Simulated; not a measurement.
# Monolayer Cr2C (M2X type, a generated structure): what a tunnelling microscope would see

Aim: relax monolayer Cr2C (M2X type, a generated structure), then simulate its STM images at several biases.

Method: DFT PBE+D3(BJ), scalar-relativistic, plane waves, PAW.

### Step 1. The starting structure

Symmetry: P-3m1, No. 164, trigonal system. The conventional cell has a = 2.856 Å, b = 2.856 Å, c = 20.303 Å, α = 90.00°, β = 90.00°, γ = 120.00°. Cr (site symmetry 3m) has 3 C at 2.01 Å as nearest neighbours. C (site symmetry -3m) has 6 Cr at 2.01 Å as nearest neighbours.

Structure file:

```cif
data_structure
_symmetry_space_group_name_H-M 'P 1'
_symmetry_Int_Tables_number 1
_cell_length_a 2.8556
_cell_length_b 2.8556
_cell_length_c 20.3030
_cell_angle_alpha 90.000
_cell_angle_beta 90.000
_cell_angle_gamma 120.000
_cell_volume 143.38
loop_
_atom_site_label
_atom_site_type_symbol
_atom_site_fract_x
_atom_site_fract_y
_atom_site_fract_z
_atom_site_occupancy
Cr1 Cr 0.33333 0.66667 0.55672 1
Cr2 Cr 0.66667 0.33333 0.44328 1
C1 C 0.00000 0.00000 0.50000 1
```

Free-standing sheet.

### Step 2. Relaxing the sheet and its cell in the plane

Input file input.yaml:

```yaml
crystal:
  lattice:
    - [2.85562, 0.0, 0.0]
    - [-1.42781, 2.47303946, 0.0]
    - [0.0, 0.0, 20.3029827727]
  atoms:
    - { symbol: Cr, position: [0.33333333, 0.66666667, 0.5567153802], spin: 3.0 }
    - { symbol: Cr, position: [0.66666667, 0.33333333, 0.4432846198], spin: 3.0 }
    - { symbol: C, position: [0.0, 0.0, 0.5] }
basis:
  ecutwfc: 420
  fft_grid_basis: typed
kpoints:
  mp_grid: { grid: [15, 15, 1] }
hamiltonian:
  xc: pbe
  dispersion: d3bj
scf:
  occupations: { method: gaussian, width: 0.05 }
output:
  forces: true
  eigenvalues: true
  populations: true
  stress: true
efield:
  axis: 3
  dipole_correction: true
  ramp_width: 0.04
magnetization:
  spin_polarized: true
relax:
  adjacent_minimum: "off"
  f_tol: 0.02
  max_steps: 60
  cell: { fix: [c, alpha, beta], stress_tol: 0.05 }
```

On the command line:

```bash
$ dft run input.yaml --threads 4 --pin off --max-ram 5898MiB --backend cpu --events-out ev --progress --plain --runs-dir out
```

Log (excerpt; [...] marks lines left out):

```text
Warning: RAYON_NUM_THREADS=4 ignored (pool sized by the plan → 4); use --threads N
[...]
Pseudopotentials: kind: paw
Pseudopotential: Cr, paw, valence charge 14, recommended cutoff 420 eV (normal), Cr.paw
Pseudopotential: C, paw, valence charge 4, recommended cutoff 420 eV (normal), C.paw
Functional definition: PBE
[...]
Crystal: 3 atoms, lattice volume = 143.381 Å³
Basis set: ecut = 420 eV, 2815 PW (Γ), exchange–correlation on 40×40×288 points (8 copies of the dense FFT grid, shifted against one another)
Bands: 23, of which v1, the nominal top of the filled ones, is band 16 counted from 1 (15 counted from 0)
Symmetry: 6 space group operations
k-points: 27 of 225 (time reversal used)
[...]
Starting moments: Σ|m| = 6 μB on 2 of 3 sites
[...]
SCF iter   1: F=—  HF=-7010.995842 eV  |F-HF|=—  |Δ(HF+E_count)|=         —  Δρ=6.52e-2 (↑6.52e-2 ↓5.19e-2)  dr2=3.04e1  dr2_m=4.13e-1  M=4.867 μB ∫|m|=5.069 μB  β_m=1.00  ethr=3.10e-3  p=0.000 e·Å  D=4.20e-15 V/Å  ΔV_dip=-0.00 eV  dr2_dipole=5.52e-8  V_vac-E_F(+/−)=5.96/5.96 eV  [...]
spin=Collinear: LDOS preconditioning applied to the charge; magnetization (m = ρ↑ − ρ↓) channel mixes plain (no charge-response kernel on spin).
[...]
Work function:   Φ+ = 4.8147 eV   Φ− = 4.8147 eV
Levels:          The Fermi level and band energies are counted from a zero that moves with the ramp; work functions are not
[...]
--- Forces (eV/Å), atoms counted from 1 ---
  atom   1  Cr     0.00000000    -0.00000000    -0.00063040
  atom   2  Cr     0.00000000     0.00000000     0.00063038
  atom   3  C      0.00000000    -0.00000000     0.00000003
[...]
--- Stress (GPa, compression-positive) ---
       -0.010389      -0.000000       0.000000
       -0.000000      -0.010389      -0.000000
        0.000000      -0.000000      -0.004780
  P = ⅓ Tr σ = -0.0085 GPa (-0.085 kbar)
--- Band table (eV; the first three rows and the last of 54) ---
[... band rows left out ...]
[...]
--- Relaxed structure (6 steps of the walk, 6 accepted, 1 SCFs on fresh bases) ---
  F+E_penalty+E_count = -7004.85297984 eV   max|allowed force component| = 6.304e-4 eV/Å   (the final SCF, on the basis selected at the relaxed cell)
  cell:  # Å, volume = 137.7103 Å³
    - [2.798582029419843, 1.401035698207028e-34, -1.1614906449160032e-80]
    - [-1.3992910147099216, 2.4236431320521934, -1.253492547527376e-80]
    - [-8.258005116692988e-80, -1.5058595081447272e-79, 20.3029827727]
  atoms:
    - { symbol: Cr, position: [0.3333333333333333, 0.6666666666666666, 0.5515378680497708] }
    - { symbol: Cr, position: [0.6666666666666665, 0.3333333333333333, 0.44846213200708973] }
    - { symbol: C, position: [-5.182611105637866e-26, -7.890839696407397e-35, 0.49999999994313965] }
--- Löwdin populations: 3 sites ---
  site symbol       q [e]    m [muB]
     0     Cr     13.5859     0.5475
     1     Cr     13.5859     0.5475
     2      C      4.6534    -0.0652
  spilling = 0.005462 (of n_electrons = 32.000000)
```

It took 54 s on 4 threads of Intel Xeon Platinum 8259CL at 2.50GHz (Skylake/Cascade Lake), shared host; peak memory 0.59 GiB.

Step by step:

| step | energy from step 1 (eV/cell) | largest force component (eV/Å) |
| --- | --- | --- |
| 1 | 0.0000 | 2.1183 |
| 2 | -0.2850 | 1.1599 |
| 3 | -0.3436 | 0.5814 |
| 4 | -0.3595 | 0.0057 |
| 5 | -0.3595 | 0.0067 |
| 6 | -0.3595 | 0.0010 |
| 7 | -0.3578 | 0.0006 |

Step 1 is the start. Step 7 repeats the geometry before it on a plane-wave basis chosen anew for that cell, so its energy need not be comparable with the rows above.


|  | before | after | change |
| --- | --- | --- | --- |
| a (Å) | 2.856 | 2.799 | -2.0 % |
| b (Å) | 2.856 | 2.799 | -2.0 % |
| γ (°) | 120.00 | 120.00 | -0.0 % |
| thickness between outer atoms (Å) | 2.303 | 2.093 | -9.1 % |

A dipole layer in the vacuum cancels the field that periodic copies would set up if the slab's two faces differ.

From the log: work function 4.81 eV.

### Step 3. The cell for the images

Clean surface before relaxation. Layers, bottom to top:

```csv
plane,atoms per cell,height over the lowest (Å)
1,Cr,0.00
2,C,1.05
3,Cr,2.09
```

### Step 4. Relaxing the atoms

Input file input.yaml:

```yaml
crystal:
  lattice:
    - [2.7985820294, 0.0, 0.0]
    - [-1.3992910147, 2.4236431321, 0.0]
    - [0.0, 0.0, 20.0927448932]
  atoms:
    - { symbol: Cr, position: [0.3333333333, 0.6666666667, 0.5520771279], spin: 0.46 }
    - { symbol: Cr, position: [0.6666666667, 0.3333333333, 0.4479228721], spin: 0.46 }
    - { symbol: C, position: [0.0, 0.0, 0.4999999999] }
basis:
  ecutwfc: 420
  fft_grid_basis: typed
kpoints:
  mp_grid: { grid: [12, 12, 1] }
hamiltonian:
  xc: pbe
  dispersion: d3bj
scf:
  occupations: { method: gaussian, width: 0.05 }
output:
  forces: true
  eigenvalues: true
  populations: true
efield:
  axis: 3
  dipole_correction: true
  ramp_width: 0.04
magnetization:
  spin_polarized: true
relax:
  adjacent_minimum: "off"
  f_tol: 0.04
  max_steps: 40
```

On the command line:

```bash
$ dft run input.yaml --threads 4 --pin off --max-ram 5898MiB --backend cpu --events-out ev --progress --plain --runs-dir out
```

Log:

```text
Warning: RAYON_NUM_THREADS=4 ignored (pool sized by the plan → 4); use --threads N
Engine: dft, x86_64-unknown-linux-gnu
[... 4 set-up lines as earlier in the session ...]
  parameter kappa = 0.804
  parameter beta = 0.06672455060314922
  exchange = pbe_x(kappa = kappa, mu = beta*pi^2/3)
  correlation = pbe_c(beta = beta)
Crystal: 3 atoms, lattice volume = 136.284 Å³
Basis set: ecut = 420 eV, 2707 PW (Γ), exchange–correlation on 40×40×270 points (8 copies of the dense FFT grid, shifted against one another)
Bands: 21, of which v1, the nominal top of the filled ones, is band 16 counted from 1 (15 counted from 0)
[... 1 set-up line as earlier in the session ...]
k-points: 19 of 144 (time reversal used)
Non-local potential: Cr, projectors of the file, l = 0: 3, l = 1: 2, l = 2: 3, l = 3: 1
Non-local potential: C, projectors of the file, l = 0: 2, l = 1: 2, l = 2: 1
PAW form: soft (Blöchl's): semilocal exchange-correlation on the pseudo side does not see the compensation charge
PAW one-centre angular grid: Cr, 590 points (default); XC on 64 Gauss nodes
PAW one-centre angular grid: C, 110 points (default); XC on 64 Gauss nodes
Initial density: superposition of atomic densities (neutral atoms: chi_scale 0, normalization atom)
Starting moments: Σ|m| = 0.92 μB on 2 of 3 sites
Initial wavefunctions: pseudopotential atomic-orbital guess
Functional: x = pbe(κ = 0.804, μ = 0.2195149727645171), c = pbe(β = 0.06672455060314922)
SCF iter   1: F=—  HF=-7014.463793 eV  |F-HF|=—  |Δ(HF+E_count)|=         —  Δρ=7.13e-2 (↑7.13e-2 ↓6.83e-2)  dr2=3.62e1  dr2_m=1.29e-2  M=0.751 μB ∫|m|=0.771 μB  β_m=1.00  ethr=3.10e-3  p=0.000 e·Å  D=6.62e-14 V/Å  ΔV_dip=-0.00 eV  dr2_dipole=1.01e-8  V_vac-E_F(+/−)=6.15/6.15 eV  ⟨swp⟩=9.4  Hψ=5155  notcnv=0
Mixer restart at iter 1: flushing history
efield: sawtooth ramp at fractional position 0.9800 (placed from the atoms, in the widest stretch of the axis that holds none; the zero of the levels goes with the place), width 0.0400; the density the first Hamiltonian is built on has a dipole p = 0.000 e·Å; the dipole correction subtracts the counter field D = 6.62e-14 V/Å, which shifts the + side's vacuum level by -0.00 eV against the − side's; the planar-averaged density in the ramp window peaks in size at 1.2e-5 e/Å³
preconditioner: auto → LDOS  [metal: Δε(μ)=0.036 eV  Ē_g=7.469 eV  σ=0.050 eV  W_gap=0.36  n_scr=12 (ndim 8)  ℏωp=12.7 eV  f_vac=0.682  D(μ)=2.76/eV (n_scr^D=12)]
spin=Collinear: LDOS preconditioning applied to the charge; magnetization (m = ρ↑ − ρ↓) channel mixes plain (no charge-response kernel on spin).
SCF iter   2: F=—  HF=-7005.856343 eV  |F-HF|=—  |Δ(HF+E_count)|=    8.61e0  Δρ=2.37e-2 (↑2.04e-2 ↓2.37e-2)  dr2=3.51e0  dr2_m=8.28e-3  M=0.794 μB ∫|m|=0.836 μB  β_m=0.36  ethr=3.10e-3  p=0.000 e·Å  D=4.21e-5 V/Å  ΔV_dip=-0.00 eV  dr2_dipole=6.24e-8  V_vac-E_F(+/−)=5.52/5.53 eV  ⟨swp⟩=3.5  Hψ=2371  notcnv=0  defer=24
density mixer auto → msr1: a metal under ldos (density of states about μ 2.94 of a free-electron gas's, 12 screened modes)
SCF iter   3: F=—  HF=-7004.841269 eV  |F-HF|=—  |Δ(HF+E_count)|=    1.02e0  Δρ=7.72e-3 (↑7.72e-3 ↓7.58e-3)  dr2=1.50e-1  dr2_m=7.75e-3  M=0.784 μB ∫|m|=0.842 μB  β_m=0.57  ethr=3.10e-3  p=0.000 e·Å  D=3.91e-5 V/Å  ΔV_dip=-0.00 eV  dr2_dipole=2.95e-8  V_vac-E_F(+/−)=5.10/5.10 eV  ⟨swp⟩=2.3  Hψ=1550  notcnv=0  defer=23
SCF iter   4: F=—  HF=-7004.852256 eV  |F-HF|=—  |Δ(HF+E_count)|=         —  Δρ=5.41e-3 (↑2.21e-3 ↓5.41e-3)  dr2=4.92e-2  dr2_m=1.15e-2  M=0.902 μB ∫|m|=0.962 μB  β_m=0.57  ethr=4.68e-4  p=0.000 e·Å  D=1.30e-5 V/Å  ΔV_dip=-0.00 eV  dr2_dipole=2.39e-9  V_vac-E_F(+/−)=4.92/4.92 eV  ⟨swp⟩=4.0  Hψ=2225  notcnv=0  defer=21
SCF iter   5: F=—  HF=-7004.848789 eV  |F-HF|=—  |Δ(HF+E_count)|=   3.47e-3  Δρ=3.32e-3 (↑3.32e-3 ↓2.72e-3)  dr2=1.62e-3  dr2_m=1.10e-2  M=0.980 μB ∫|m|=1.047 μB  β_m=0.79  ethr=1.54e-4  p=0.000 e·Å  D=5.60e-6 V/Å  ΔV_dip=-0.00 eV  dr2_dipole=1.10e-10  V_vac-E_F(+/−)=4.84/4.84 eV  ⟨swp⟩=2.1  Hψ=1261  notcnv=0  defer=21
SCF iter   6: F=—  HF=-7004.850491 eV  |F-HF|=—  |Δ(HF+E_count)|=   1.70e-3  Δρ=1.15e-3 (↑8.64e-4 ↓1.15e-3)  dr2=1.42e-4  dr2_m=1.24e-3  M=1.037 μB ∫|m|=1.118 μB  β_m=0.89  ethr=5.05e-6  p=0.000 e·Å  D=3.48e-6 V/Å  ΔV_dip=-0.00 eV  dr2_dipole=1.11e-10  V_vac-E_F(+/−)=4.79/4.79 eV  ⟨swp⟩=3.2  Hψ=1641  notcnv=0  defer=21
SCF iter   7: F=—  HF=-7004.850639 eV  |F-HF|=—  |Δ(HF+E_count)|=   1.48e-4  Δρ=2.57e-4 (↑2.25e-4 ↓2.57e-4)  dr2=2.89e-4  dr2_m=8.02e-6  M=1.059 μB ∫|m|=1.152 μB  β_m=0.80  ethr=4.44e-7  p=-0.000 e·Å  D=-4.55e-6 V/Å  ΔV_dip=0.00 eV  dr2_dipole=5.02e-12  V_vac-E_F(+/−)=4.78/4.78 eV  ⟨swp⟩=3.0  Hψ=1616  notcnv=0  defer=21
SCF iter   8: F=—  HF=-7004.850588 eV  |F-HF|=—  |Δ(HF+E_count)|=   5.12e-5  Δρ=1.34e-4 (↑1.34e-4 ↓1.22e-4)  dr2=1.47e-5  dr2_m=1.91e-5  M=1.057 μB ∫|m|=1.150 μB  β_m=0.78  ethr=4.44e-7  p=0.000 e·Å  D=1.71e-6 V/Å  ΔV_dip=-0.00 eV  dr2_dipole=1.23e-8  V_vac-E_F(+/−)=4.78/4.78 eV  ⟨swp⟩=2.8  Hψ=1491  notcnv=0  defer=21
SCF iter   9: F=—  HF=-7004.850589 eV  |F-HF|=—  |Δ(HF+E_count)|=   7.58e-7  Δρ=5.37e-5 (↑3.30e-5 ↓5.37e-5)  dr2=9.01e-7  dr2_m=2.25e-6  M=1.059 μB ∫|m|=1.152 μB  β_m=0.80  ethr=4.61e-8  p=0.000 e·Å  D=5.53e-7 V/Å  ΔV_dip=-0.00 eV  dr2_dipole=1.79e-8  V_vac-E_F(+/−)=4.78/4.78 eV  ⟨swp⟩=3.2  Hψ=1529  notcnv=0  defer=21
SCF iter  10: F=-7004.850589 eV  HF=-7004.850589 eV  |F-HF|=4.51e-7  |Δ(HF+E_count)|=   3.73e-7  Δρ=8.61e-6 (↑8.61e-6 ↓7.43e-6)  dr2=6.32e-7  dr2_m=5.02e-9  M=1.060 μB ∫|m|=1.154 μB  ethr=2.82e-9  p=0.000 e·Å  D=1.40e-6 V/Å  ΔV_dip=-0.00 eV  dr2_dipole=4.70e-8  V_vac-E_F(+/−)=4.78/4.78 eV  ⟨swp⟩=7.3  Hψ=4049  notcnv=0
SCF 1 converged in 10 iterations: F = -7004.850589 eV  dr2 = 6.32e-7
relax step   1: F+E_penalty+E_count = -7004.85058898 eV  Δ(F+E_penalty+E_count) = +0.000e0 eV  max|allowed force component| = 3.056e-2 eV/Å  Δτ_max = 0.0000 Å  (10 SCF iters, dr2 threshold 4.00e-5 eV, accepted)
Initial density: handed on by an earlier stage of this run
Starting moments: Σ|m| = 0.92 μB on 2 of 3 sites; this step starts from the density that it was given
Initial wavefunctions: those handed on with the density
iter 1 solved again at ethr=4.46e-10 eV; its pass at ethr=3.10e-3 eV (dr2=1.43e-7 eV) is discarded
SCF iter   1: F=—  HF=-7004.850589 eV  |F-HF|=—  |Δ(HF+E_count)|=         —  Δρ=5.47e-6 (↑5.47e-6 ↓4.01e-6)  dr2=1.43e-7  dr2_m=6.88e-9  M=1.060 μB ∫|m|=1.154 μB  β_m=1.00  ethr=4.46e-10  p=0.000 e·Å  D=1.40e-6 V/Å  ΔV_dip=-0.00 eV  dr2_dipole=5.17e-11  V_vac-E_F(+/−)=4.78/4.78 eV  ⟨swp⟩=1.3  Hψ=2535  notcnv=0
efield: sawtooth ramp at fractional position 0.9800 (handed on by an earlier solve), width 0.0400; the density the first Hamiltonian is built on has a dipole p = 0.000 e·Å; the dipole correction subtracts the counter field D = 1.40e-6 V/Å, which shifts the + side's vacuum level by -0.00 eV against the − side's; the planar-averaged density in the ramp window peaks in size at 1.3e-5 e/Å³
preconditioner: auto → none  [insulator: Δε(μ)=0.074 eV  Ē_g=5.323 eV  σ=0.050 eV  W_gap=0.52  n_scr=12 (ndim 8)  ℏωp=12.7 eV  f_vac=0.690  D(μ)=2.56/eV (n_scr^D=10)  ε∞_Penn≈6.7]
SCF iter   2: F=—  HF=-7004.850589 eV  |F-HF|=—  |Δ(HF+E_count)|=   4.42e-8  Δρ=2.52e-6 (↑2.20e-6 ↓2.52e-6)  dr2=2.89e-8  dr2_m=4.49e-10  M=1.060 μB ∫|m|=1.154 μB  β_m=1.00  ethr=4.46e-10  p=-0.000 e·Å  D=-2.12e-6 V/Å  ΔV_dip=0.00 eV  dr2_dipole=1.63e-12  V_vac-E_F(+/−)=4.78/4.78 eV  ⟨swp⟩=2.8  Hψ=1215  notcnv=0  κ⁻¹=1.0e0(r=1)
density mixer auto → broyden: gapped, with few screened modes (density of states about μ 3.14 of a free-electron gas's, 12 screened modes)
SCF iter   3: F=—  HF=-7004.850590 eV  |F-HF|=—  |Δ(HF+E_count)|=   6.82e-8  Δρ=3.71e-6 (↑3.71e-6 ↓3.10e-6)  dr2=1.23e-7  dr2_m=1.73e-10  M=1.060 μB ∫|m|=1.154 μB  β_m=1.00  ethr=9.03e-11  p=-0.000 e·Å  D=-1.54e-6 V/Å  ΔV_dip=0.00 eV  dr2_dipole=1.07e-8  V_vac-E_F(+/−)=4.78/4.78 eV  ⟨swp⟩=2.2  Hψ=1085  notcnv=0  κ⁻¹=4.4e-2(r=2)
SCF iter   4: F=-7004.850590 eV  HF=-7004.850590 eV  |F-HF|=7.26e-8  |Δ(HF+E_count)|=   4.43e-8  Δρ=2.63e-6 (↑2.63e-6 ↓2.62e-6)  dr2=9.06e-8  dr2_m=2.36e-11  M=1.060 μB ∫|m|=1.154 μB  ethr=9.03e-11  p=0.000 e·Å  D=6.82e-8 V/Å  ΔV_dip=-0.00 eV  dr2_dipole=8.66e-9  V_vac-E_F(+/−)=4.78/4.78 eV  ⟨swp⟩=3.2  Hψ=2668  notcnv=0
SCF 2 converged in 4 iterations: F = -7004.850590 eV  dr2 = 9.06e-8
relax step   2: F+E_penalty+E_count = -7004.85058951 eV  Δ(F+E_penalty+E_count) = -5.263e-7 eV  max|allowed force component| = 3.068e-2 eV/Å  Δτ_max = 0.0000 Å  (4 SCF iters, accepted)
an SCF from antiferromagnetic starting moments (-2.00, 2.00, 0.00 Bohr magnetons, atom by atom) was not made, so that it is not known whether that order lies lower: the deck asks for what bars it, or types moments that do (magnetization.spin_polarized, in the input reference, names some of the keys), or the run goes by scf.lower_state_search: light, the default, which as a rule tries one only behind a close that has lost an order of both signs, or on which an open d or half-filled 4f shell of a PAW file has lost a moment that was set nearer to Hund's than to what is left; or, under a Hubbard U, one that names an f shell that the input leaves bare beside given moments, or a larger moment for a shell of low spin that is given one. standard, with a start from the atoms, tries one behind each close (in a relaxation, ahead of its steps or at their end). To set out from that order, type those moments (crystal.atoms[].spin; where shells were raised to Hund's moment, beside crystal.symmetry.detect: false) under scf.lower_state_search: light. The bands of the close that named these starting moments, or of the one ahead of a search that led to it (under cold or Methfessel-Paxton smearing those of the Gaussian ahead of it) read a cost of +44.94 meV for the turn to them, carried on from a small turn (+44.94 by the pairs of d shells alone)
SCF converged after 4 iterations
Stability not checked: this state was not tested for a lower state beside it, because the mixer in use, unlike msr1, does not test its closes by its own steps (another_mixer; see scf.mixing.algorithm and scf.lower_state_search)
Magnetization: 1.0596 μB (16.5298 up, 15.4702 down)
Absolute magnetization: 1.1539 μB (∫|ρ↑−ρ↓|, with the PAW one-centre terms)
Spin contamination: 0.0075 ħ² per cell (⟨S²⟩ above its minimum at these occupations)
Per-site moments (μB) at R_I (Å): [(0.4325531205111561, 0.794057938317174), (0.43254414283065595, 0.7940579374161193), (-0.033666685608626686, 0.7940579374161193)]
Free energy (F): -7004.850590 eV
Harris-Foulkes:  -7004.850590 eV  (|F-HF|=7.26e-8)
Internal energy: -7004.847384 eV  (E = F + TS)
E sigma→0 (E₀):  -7004.848987 eV
Entropy (-TS):   -0.003205 eV (-1.068 meV/atom)
Fermi energy:    0.221129 eV
Dipole field:    D = -0.000152 V/Å  (p = -0.000114 e·Å, saw-weighted, corrected)
Work function:   Φ+ = 4.7792 eV   Φ− = 4.7762 eV
Levels:          The Fermi level and band energies are counted from a zero that moves with the ramp; work functions are not
--- Per-component energies (eV) ---
  E_band       = -863.737636
  E_kinetic    = 777.203179
  E_local      = -33277.847197  (includes V_loc(G=0)·N_el)
  E_nonlocal   = 186.127827
  E_hartree    = 16176.350894
  E_xc         = -327.148827
  E_vxc        = -415.549531  (∫ρ·V_xc dr)
  E_paw        = -2489.755349  (= ΣΔE_a)
  E_vpaw       = -486.353330  (= ΣTr[D̂ρ^β])
  E_aug_tail   = 0.000734  (compensation charges beyond the density's cutoff)
  E_efield     = 0.000000  (sawtooth field / dipole correction)
  E_vefield    = 0.000000  (∫n·V_field dr)
  E_ewald      = 11950.858259
  E_disp       = -0.636906  (pairwise vdW)
  E_smearing   = -0.003205  (= −TS)
  E_closure    = -0.000000  (closes the sum)
  Σ components = -7004.850590   (vs F -7004.850590, Δ=0.00e0)
--- Forces (eV/Å), atoms counted from 1 ---
  atom   1  Cr     0.00000000     0.00000000    -0.03059444
  atom   2  Cr    -0.00000000    -0.00000000     0.03073406
  atom   3  C      0.00000000     0.00000000     0.00012557
  max |Σ_I F_I| component: 2.65e-4 eV/Å
--- Band table (eV; the first three rows and the last of 38) ---
  k-point 0 ↑: bands = ["-71.9589", "-71.8910", "-43.6107", "-43.2617", "-43.1078", "-43.1078", "-43.0594", "-43.0594", "-13.1652", "-6.7530", "-3.9904", "-3.9904", "-1.2173", "-0.9630", "-0.9630", "-0.7078", "-0.5487", "-0.0961", "-0.0961", "0.7994", "0.7994"]
  k-point 1 ↑: bands = ["-71.9551", "-71.8892", "-43.6044", "-43.2672", "-43.1263", "-43.1157", "-43.0773", "-43.0613", "-13.0523", "-6.5831", "-4.2189", "-3.9729", "-1.2720", "-1.1981", "-0.8746", "-0.6941", "-0.4627", "-0.0992", "-0.0223", "0.8428", "1.0016"]
  k-point 2 ↑: bands = ["-71.9444", "-71.8843", "-43.5874", "-43.2889", "-43.1707", "-43.1359", "-43.1254", "-43.0679", "-12.7362", "-6.1167", "-4.7720", "-3.9470", "-1.6651", "-1.2595", "-0.9785", "-0.6430", "-0.2763", "-0.0046", "0.3100", "0.9244", "1.5743"]
  k-point 18 ↓: bands = ["-71.3276", "-71.3275", "-42.8925", "-42.8925", "-42.8917", "-42.7493", "-42.6615", "-42.6614", "-11.0074", "-5.5910", "-5.5910", "-4.0475", "-1.0024", "-0.9334", "-0.9334", "0.3128", "1.1267", "1.1267", "2.5596", "2.5597", "3.7466"]
--- Relaxed structure (2 steps of the walk, 2 accepted, 0 SCFs on fresh bases) ---
  F+E_penalty+E_count = -7004.85058951 eV   max|allowed force component| = 3.068e-2 eV/Å
  atoms:
    - { symbol: Cr, position: [0.3333333333333333, 0.6666666666666666, 0.5520771279] }
    - { symbol: Cr, position: [0.6666666666666666, 0.3333333333333333, 0.4479228721] }
    - { symbol: C, position: [0.0, 0.0, 0.4999999999] }
--- Löwdin populations: 3 sites ---
  site symbol       q [e]    m [muB]
     0     Cr     13.5862     0.5654
     1     Cr     13.5861     0.5654
     2      C      4.6528    -0.0668
  spilling = 0.005468 (of n_electrons = 32.000000)
```

Wall time 7.3 s (4 threads of Intel Xeon Platinum 8259CL at 2.50GHz (Skylake/Cascade Lake), shared host); peak memory 0.54 GiB.

Step by step:

```
step  energy from step 1 (eV/cell)  largest force component (eV/Å)
   1                        0.0000                          0.0306
   2                        0.0000                          0.0307
```

Step 1 is the start.

Read from this run: work function 4.78 eV.

[end of part 1 of 2]
